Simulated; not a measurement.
This script for a single point in a Gaussian basis of CH₃Cl₂FGe, SMILES [F][GeH2][CH](Cl)Cl with the DFT code, driven from Python holds a mistake.

`energy_ch3cl2fge.py`
```python
"""Electronic structure of the CH3Cl2FGe molecule."""

import json
import logging
import sys

import dft as az

logging.basicConfig(stream=sys.stdout, format="%(levelname)s %(message)s")
logger = logging.getLogger("ch3cl2fge")
logger.setLevel(logging.INFO)

GEOMETRY = """
F     1.61350    0.13510    1.48320
Ge    0.95440   -0.12200   -0.12410
C    -0.97880    0.08400   -0.07640
Cl   -1.38720    1.72480    0.47340
Cl   -1.67490   -1.10770    1.04450
H     1.30720   -1.55250   -0.60500
H     1.55800    0.91710   -1.10290
H    -1.39230   -0.07890   -1.09280
"""

mol = az.Crystal.molecule()
for line in GEOMETRY.strip().splitlines():
    symbol, *xyz = line.split()
    mol = mol.atom(symbol, [float(v) for v in xyz])

calc = mol.calculation().basis(gaussian="def2-TZVP").functional("cam_b3lyp")
done = calc.run(threads=1, backend="cpu")
summary = done.report

logger.info(f"E = {summary['free_energy_ev']:.6f} eV = {summary['free_energy_ev'] / 27.211386246:.7f} Ha")
print("converged:", summary.converged, " doubts:", summary["published_state_doubts"] or "none")

field = summary["mean_field"]
print("<S^2> =", round(abs(field["state"]["spin_squared"]), 4), " all-electron relativity setting:", field["relativity"])
print("passes:", field["passes"])
if "symmetry" in field:
    print("occupied orbitals by irrep:", field["symmetry"]["occupied"])
with open("ch3cl2fge.json", "w") as handle:
    json.dump({k: summary[k] for k in ("free_energy_ev", "reference_energy_ev", "n_occupied", "n_virtual")}, handle, indent=1)
```

`python energy_ch3cl2fge.py` gives:
```text
INFO E = -85372.146303 eV = -3137.3685093 Ha
Traceback (most recent call last):
  File "energy_ch3cl2fge.py", line 34, in <module>
    print("converged:", summary.converged, " doubts:", summary["published_state_doubts"] or "none")
                        ^^^^^^^^^^^^^^^^^
AttributeError: 'dict' object has no attribute 'converged'
```

Find the fault and give the corrected script.

The fault: the report is a dict and is read by key. Mended:

```diff
--- before
+++ after
@@ -33,3 +33,3 @@
 logger.info(f"E = {summary['free_energy_ev']:.6f} eV = {summary['free_energy_ev'] / 27.211386246:.7f} Ha")
-print("converged:", summary.converged, " doubts:", summary["published_state_doubts"] or "none")
+print("converged:", summary["converged"], " doubts:", summary["published_state_doubts"] or "none")
```

After the fix:

Running `python energy_ch3cl2fge.py` prints:
```text
INFO E = -85372.146303 eV = -3137.3685093 Ha
converged: True  doubts: none
<S^2> = 0.0  all-electron relativity setting: none
passes: {'evaluations': 15, 'products': 13}
occupied orbitals by irrep: [{'A': 42}, {'A': 42}]
```

It writes `ch3cl2fge.json`:
```json
{
 "free_energy_ev": -85372.14630272418,
 "reference_energy_ev": -85372.14630272418,
 "n_occupied": [
  42,
  42
 ],
 "n_virtual": [
  160,
  160
 ]
}
```

Reading the output:
- Total energies depend on the basis set; only differences at equal settings carry meaning.
- The geometry is a force-field or estimated start, not a minimum of this method, and the basis set is short of its limit.
- The whole script took 13 s on 1 thread of Arm Neoverse V1 (shared host), peak memory 0.63 GiB.
